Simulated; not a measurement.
# Filling a hard-walled sphere of radius 4.32 bohr*, 1 to 13 electrons, part 2 of 2

a radial solver, non-relativistic spin-polarised Kohn-Sham, LDA (Slater exchange, Perdew-Wang correlation), spherically averaged shells. The steps go on from the part before.

**11. 10 electrons**

Trying: add 1d up. Settings of this run:

```ini
kind = hard wall
xc = PW
radius = 4.32  # bohr
z = 0  # e
electrons = 10
background = 0  # e
configuration = 1s2 1p6 1d(up 2, down 0)
```

The program writes no log. Results of the run, from its result record (rounded, main fields):

```text
status: converged
energy_total [hartree]: 19.0660368
energy_kinetic [hartree]: 6.274128
energy_external [hartree]: 0.0
energy_hartree [hartree]: 15.8476
energy_xc [hartree]: -3.055692
energy_background [hartree]: 0.0
orbitals [level, occupation, hartree, mean radius in bohr]:
  - ["1s up", 1, 3.19815, 2.71439]
  - ["1p up", 3, 3.36463, 2.88415]
  - ["1d up", 2, 3.6337, 3.01419]
  - ["1s down", 1, 3.22889, 2.70056]
  - ["1p down", 3, 3.39765, 2.87878]
r2_mean [bohr^2]: 8.656303
mag [bohr magneton]: 2
err: 1.1e-10
```

Trying: add 1d down. Changed: configuration = 1s2 1p6 1d(up 1, down 1).

Result:

```text
status: converged
energy_total [hartree]: 19.0830913
energy_kinetic [hartree]: 6.274576
energy_external [hartree]: 0.0
energy_hartree [hartree]: 15.84699
energy_xc [hartree]: -3.038474
energy_background [hartree]: 0.0
orbitals [level, occupation, hartree, mean radius in bohr]:
  - ["1s up", 1, 3.21254, 2.70812]
  - ["1p up", 3, 3.38006, 2.88175]
  - ["1d up", 1, 3.64968, 3.01338]
  - ["1s down", 1, 3.21254, 2.70812]
  - ["1p down", 3, 3.38006, 2.88175]
  - ["1d down", 1, 3.64968, 3.01338]
r2_mean [bohr^2]: 8.657032
mag [bohr magneton]: 0
err: 6.7e-10
```

Trying: add 1f up. Changed: configuration = 1s2 1p6 1d(up 1, down 0) 1f(up 1, down 0).

Result:

```text
status: converged
energy_total [hartree]: 19.4228673
energy_kinetic [hartree]: 6.67022
energy_external [hartree]: 0.0
energy_hartree [hartree]: 15.80403
energy_xc [hartree]: -3.051383
energy_background [hartree]: 0.0
orbitals [level, occupation, hartree, mean radius in bohr]:
  - ["1s up", 1, 3.19379, 2.71228]
  - ["1p up", 3, 3.36061, 2.88332]
  - ["1d up", 1, 3.62987, 3.0138]
  - ["1f up", 1, 3.98675, 3.11724]
  - ["1s down", 1, 3.22365, 2.69485]
  - ["1p down", 3, 3.39331, 2.87548]
r2_mean [bohr^2]: 8.703973
mag [bohr magneton]: 2
err: 9.1e-11
```

Trying: move 1d up to 1d down: the same state as a run above.

| candidate | configuration | above the lowest (hartree*) |
| --- | --- | --- |
| add 1d up | 1s2 1p6 1d(up 2, down 0) | lowest |
| add 1d down | 1s2 1p6 1d(up 1, down 1) | 0.0171 |
| add 1f up | 1s2 1p6 1d(up 1, down 0) 1f(up 1, down 0) | 0.357 |
| move 1d up to 1d down | 1s2 1p6 1d(up 1, down 1) | 0.0171 |

The series goes on from 1s2 1p6 1d(up 2, down 0).

From the same record, its empty bound levels (hartree) and its density (bohr, e/bohr³):

```text
empty: [["2s up", 4.0875], ["1f up", 3.9905], ["2p up", 4.5699], ["1d down", 3.668], ["2s down", 4.1029], ["1f down", 4.0253], ["2p down", 4.5897]]
r: [0.1177, 0.333, 0.5482, 0.7635, 0.9788, 1.194, 1.409, 1.625, 1.84, 2.055, 2.271, 2.486, 2.701, 2.916, 3.132, 3.347, 3.562, 3.777, 3.993, 4.208]
n: [0.007292, 0.008074, 0.009641, 0.01206, 0.01542, 0.01977, 0.02513, 0.03144, 0.03837, 0.04547, 0.05201, 0.0569, 0.05901, 0.05727, 0.05112, 0.04098, 0.02837, 0.01577, 0.005858, 0.0006705]
```

**12. Electron number 11**

Trying: add 1d up. Settings of this run:

```ini
kind = hard wall
xc = PW
radius = 4.32  # bohr
z = 0  # e
electrons = 11
background = 0  # e
configuration = 1s2 1p6 1d(up 3, down 0)
```

The program writes no log. Results of the run, from its result record (rounded, main fields):

```text
status: converged
energy_total [hartree]: 22.8388398
energy_kinetic [hartree]: 7.31217
energy_external [hartree]: 0.0
energy_hartree [hartree]: 18.99582
energy_xc [hartree]: -3.469152
energy_background [hartree]: 0.0
orbitals [level, occupation, hartree, mean radius in bohr]:
  - ["1s up", 1, 3.48509, 2.74472]
  - ["1p up", 3, 3.64708, 2.90417]
  - ["1d up", 3, 3.912, 3.02867]
  - ["1s down", 1, 3.52906, 2.72627]
  - ["1p down", 3, 3.69404, 2.89701]
r2_mean [bohr^2]: 8.829621
mag [bohr magneton]: 3
err: 1.1e-10
```

Trying: add 1d down. Changed: configuration = 1s2 1p6 1d(up 2, down 1).

Result:

```text
status: converged
energy_total [hartree]: 22.8710176
energy_kinetic [hartree]: 7.312937
energy_external [hartree]: 0.0
energy_hartree [hartree]: 18.99477
energy_xc [hartree]: -3.436688
energy_background [hartree]: 0.0
orbitals [level, occupation, hartree, mean radius in bohr]:
  - ["1s up", 1, 3.49814, 2.73954]
  - ["1p up", 3, 3.66098, 2.90221]
  - ["1d up", 2, 3.92634, 3.02803]
  - ["1s down", 1, 3.51263, 2.73356]
  - ["1p down", 3, 3.67643, 2.89991]
  - ["1d down", 1, 3.94232, 3.02724]
r2_mean [bohr^2]: 8.830694
mag [bohr magneton]: 1
err: 8.1e-11
```

Trying: add 1f up. Changed: configuration = 1s2 1p6 1d(up 2, down 0) 1f(up 1, down 0).

Result:

```text
status: converged
energy_total [hartree]: 23.1919703
energy_kinetic [hartree]: 7.705983
energy_external [hartree]: 0.0
energy_hartree [hartree]: 18.9515
energy_xc [hartree]: -3.465518
energy_background [hartree]: 0.0
orbitals [level, occupation, hartree, mean radius in bohr]:
  - ["1s up", 1, 3.48098, 2.74262]
  - ["1p up", 3, 3.64331, 2.90325]
  - ["1d up", 2, 3.90842, 3.02819]
  - ["1f up", 1, 4.26161, 3.12815]
  - ["1s down", 1, 3.52416, 2.72091]
  - ["1p down", 3, 3.68997, 2.8939]
r2_mean [bohr^2]: 8.871252
mag [bohr magneton]: 3
err: 9.3e-11
```

Trying: move 1d up to 1d down: the same state as a run above.

| candidate | configuration | above the lowest (hartree*) |
| --- | --- | --- |
| add 1d up | 1s2 1p6 1d(up 3, down 0) | lowest |
| add 1d down | 1s2 1p6 1d(up 2, down 1) | 0.0322 |
| add 1f up | 1s2 1p6 1d(up 2, down 0) 1f(up 1, down 0) | 0.353 |
| move 1d up to 1d down | 1s2 1p6 1d(up 2, down 1) | 0.0322 |

Kept: 1s2 1p6 1d(up 3, down 0).

**13. Electron number 12**

Trying: add 1d up. Settings of this run:

```ini
kind = hard wall
xc = PW
radius = 4.32  # bohr
z = 0  # e
electrons = 12
background = 0  # e
configuration = 1s2 1p6 1d(up 4, down 0)
```

The program writes no log. Results of the run, from its result record (rounded, main fields):

```text
status: converged
energy_total [hartree]: 26.8901525
energy_kinetic [hartree]: 8.365879
energy_external [hartree]: 0.0
energy_hartree [hartree]: 22.42456
energy_xc [hartree]: -3.900289
energy_background [hartree]: 0.0
orbitals [level, occupation, hartree, mean radius in bohr]:
  - ["1s up", 1, 3.77163, 2.77282]
  - ["1p up", 3, 3.92958, 2.92296]
  - ["1d up", 4, 4.19067, 3.04238]
  - ["1s down", 1, 3.82781, 2.75073]
  - ["1p down", 3, 3.98928, 2.91438]
r2_mean [bohr^2]: 8.982734
mag [bohr magneton]: 4
err: 1.2e-10
```

Trying: add 1d down. Changed: configuration = 1s2 1p6 1d(up 3, down 1).

Result:

```text
status: converged
energy_total [hartree]: 26.9360114
energy_kinetic [hartree]: 8.366874
energy_external [hartree]: 0.0
energy_hartree [hartree]: 22.42318
energy_xc [hartree]: -3.854044
energy_background [hartree]: 0.0
orbitals [level, occupation, hartree, mean radius in bohr]:
  - ["1s up", 1, 3.78364, 2.76846]
  - ["1p up", 3, 3.94228, 2.92132]
  - ["1d up", 3, 4.20374, 3.04186]
  - ["1s down", 1, 3.81133, 2.75776]
  - ["1p down", 3, 3.97168, 2.9172]
  - ["1d down", 1, 4.23406, 3.04046]
r2_mean [bohr^2]: 8.983945
mag [bohr magneton]: 2
err: 8.8e-11
```

Trying: add 1f up. Changed: configuration = 1s2 1p6 1d(up 3, down 0) 1f(up 1, down 0).

Result:

```text
status: converged
energy_total [hartree]: 27.2398166
energy_kinetic [hartree]: 8.757452
energy_external [hartree]: 0.0
energy_hartree [hartree]: 22.3796
energy_xc [hartree]: -3.897237
energy_background [hartree]: 0.0
orbitals [level, occupation, hartree, mean radius in bohr]:
  - ["1s up", 1, 3.76776, 2.77077]
  - ["1p up", 3, 3.92602, 2.922]
  - ["1d up", 3, 4.18731, 3.04184]
  - ["1f up", 1, 4.53704, 3.13859]
  - ["1s down", 1, 3.82321, 2.74571]
  - ["1p down", 3, 3.98544, 2.91144]
r2_mean [bohr^2]: 9.019458
mag [bohr magneton]: 4
err: 1e-10
```

Trying: move 1d up to 1d down: the same state as a run above.

| candidate | configuration | above the lowest (hartree*) |
| --- | --- | --- |
| add 1d up | 1s2 1p6 1d(up 4, down 0) | lowest |
| add 1d down | 1s2 1p6 1d(up 3, down 1) | 0.0459 |
| add 1f up | 1s2 1p6 1d(up 3, down 0) 1f(up 1, down 0) | 0.350 |
| move 1d up to 1d down | 1s2 1p6 1d(up 3, down 1) | 0.0459 |

The series goes on from 1s2 1p6 1d(up 4, down 0).

From the same record, its empty bound levels (hartree) and its density (bohr, e/bohr³):

```text
empty: [["2s up", 4.6839], ["1f up", 4.5403], ["2p up", 5.1586], ["1d down", 4.2523], ["2s down", 4.7115], ["1f down", 4.6027], ["2p down", 5.1943]]
r: [0.1199, 0.3351, 0.5502, 0.7654, 0.9806, 1.196, 1.411, 1.626, 1.841, 2.056, 2.272, 2.487, 2.702, 2.917, 3.132, 3.347, 3.563, 3.778, 3.993, 4.208]
n: [0.005996, 0.006679, 0.008071, 0.01029, 0.01349, 0.01785, 0.02348, 0.03044, 0.0386, 0.04754, 0.0565, 0.06419, 0.06904, 0.06941, 0.06408, 0.05296, 0.03757, 0.02131, 0.008064, 0.0009306]
```

**14. 13 electrons**

Trying: add 1d up. Settings of this run:

```ini
kind = hard wall
xc = PW
radius = 4.32  # bohr
z = 0  # e
electrons = 13
background = 0  # e
configuration = 1s2 1p6 1d(up 5, down 0)
```

The program writes no log. Results of the run, from its result record (rounded, main fields):

```text
status: converged
energy_total [hartree]: 31.2202147
energy_kinetic [hartree]: 9.435516
energy_external [hartree]: 0.0
energy_hartree [hartree]: 26.13234
energy_xc [hartree]: -4.347641
energy_background [hartree]: 0.0
orbitals [level, occupation, hartree, mean radius in bohr]:
  - ["1s up", 1, 4.05767, 2.79902]
  - ["1p up", 3, 4.21194, 2.94071]
  - ["1d up", 5, 4.46946, 3.05543]
  - ["1s down", 1, 4.12518, 2.77405]
  - ["1p down", 3, 4.28338, 2.93095]
r2_mean [bohr^2]: 9.119973
mag [bohr magneton]: 5
err: 1.3e-10
```

Trying: add 1d down. Changed: configuration = 1s2 1p6 1d(up 4, down 1).

Result:

```text
status: converged
energy_total [hartree]: 31.278614
energy_kinetic [hartree]: 9.436667
energy_external [hartree]: 0.0
energy_hartree [hartree]: 26.13072
energy_xc [hartree]: -4.28877
energy_background [hartree]: 0.0
orbitals [level, occupation, hartree, mean radius in bohr]:
  - ["1s up", 1, 4.06881, 2.7953]
  - ["1p up", 3, 4.22367, 2.9393]
  - ["1d up", 4, 4.48151, 3.055]
  - ["1s down", 1, 4.1087, 2.78082]
  - ["1p down", 3, 4.26584, 2.93369]
  - ["1d down", 1, 4.52493, 3.05309]
r2_mean [bohr^2]: 9.121208
mag [bohr magneton]: 3
err: 1.1e-10
```

Trying: add 1f up. Changed: configuration = 1s2 1p6 1d(up 4, down 0) 1f(up 1, down 0).

Result:

```text
status: converged
energy_total [hartree]: 31.5666161
energy_kinetic [hartree]: 9.824885
energy_external [hartree]: 0.0
energy_hartree [hartree]: 26.08683
energy_xc [hartree]: -4.345101
energy_background [hartree]: 0.0
orbitals [level, occupation, hartree, mean radius in bohr]:
  - ["1s up", 1, 4.054, 2.79704]
  - ["1p up", 3, 4.20857, 2.93973]
  - ["1d up", 4, 4.46629, 3.05486]
  - ["1f up", 1, 4.81277, 3.14861]
  - ["1s down", 1, 4.12087, 2.76933]
  - ["1p down", 3, 4.27976, 2.92818]
r2_mean [bohr^2]: 9.152644
mag [bohr magneton]: 5
err: 1.1e-10
```

Trying: move 1d up to 1d down: the same state as a run above.

| candidate | configuration | above the lowest (hartree*) |
| --- | --- | --- |
| add 1d up | 1s2 1p6 1d(up 5, down 0) | lowest |
| add 1d down | 1s2 1p6 1d(up 4, down 1) | 0.0584 |
| add 1f up | 1s2 1p6 1d(up 4, down 0) 1f(up 1, down 0) | 0.346 |
| move 1d up to 1d down | 1s2 1p6 1d(up 4, down 1) | 0.0584 |

The series goes on from 1s2 1p6 1d(up 5, down 0).

**15. The series side by side**

| N | configuration | unpaired | chemical potential (hartree*) | addition energy (hartree*) | rms radius (bohr*) |
| --- | --- | --- | --- | --- | --- |
| 1 | 1s(up 1, down 0) | 1 | 0.2731 | 0.356 | 2.32 |
| 2 | 1s2 | 0 | 0.6293 | 0.524 | 2.44 |
| 3 | 1s2 1p(up 1, down 0) | 1 | 1.153 | 0.286 | 2.59 |
| 4 | 1s2 1p(up 2, down 0) | 2 | 1.439 | 0.291 | 2.68 |
| 5 | 1s2 1p(up 3, down 0) | 3 | 1.730 | 0.364 | 2.74 |
| 6 | 1s2 1p(up 3, down 1) | 2 | 2.095 | 0.280 | 2.79 |
| 7 | 1s2 1p(up 3, down 2) | 1 | 2.375 | 0.284 | 2.83 |
| 8 | 1s2 1p6 | 0 | 2.659 | 0.559 | 2.87 |
| 9 | 1s2 1p6 1d(up 1, down 0) | 1 | 3.218 | 0.277 | 2.91 |
| 10 | 1s2 1p6 1d(up 2, down 0) | 2 | 3.495 | 0.278 | 2.94 |
| 11 | 1s2 1p6 1d(up 3, down 0) | 3 | 3.773 | 0.279 | 2.97 |
| 12 | 1s2 1p6 1d(up 4, down 0) | 4 | 4.051 | 0.279 | 3.00 |
| 13 | 1s2 1p6 1d(up 5, down 0) | 5 | 4.330 | - | 3.02 |

Chemical potential E(N) - E(N-1); addition energy E(N+1) + E(N-1) - 2E(N).

Density of N = 13:

r (bohr*), 1000 × density and a bar:
```
     0.12       5.46 ##
     0.44       6.67 ###
     0.77       9.54 ####
     1.09      14.67 ######
     1.41      22.73 #########
     1.73      34.12 ##############
     2.06      48.39 ####################
     2.38      63.20 ##########################
     2.70      73.75 ##############################
     3.02      73.75 ##############################
     3.35      59.01 ########################
     3.67      33.30 ##############
     3.99       9.26 ####
     4.32       0.01
```

**16. What came out**

This closing draws on all 2 parts.

| quantity | value |
| --- | --- |
| closed shells at N | 2 and 8 |
| largest addition energy | 0.559 hartree* at N = 8 (of N = 1 to 12) |
| most unpaired electrons | 5 at N = 13 |
| polarisability at N = 2 | 19.77 bohr*³ |
| configuration at N = 13 | 1s2 1p6 1d(up 5, down 0) |

In words: Shells close at N = 2 and 8; the largest second difference falls on N = 8. The largest moment in range is 5, first at N = 13: exchange favours parallel spins in open shells. Only a few candidates are tried at each count, so a lower state may have been missed.
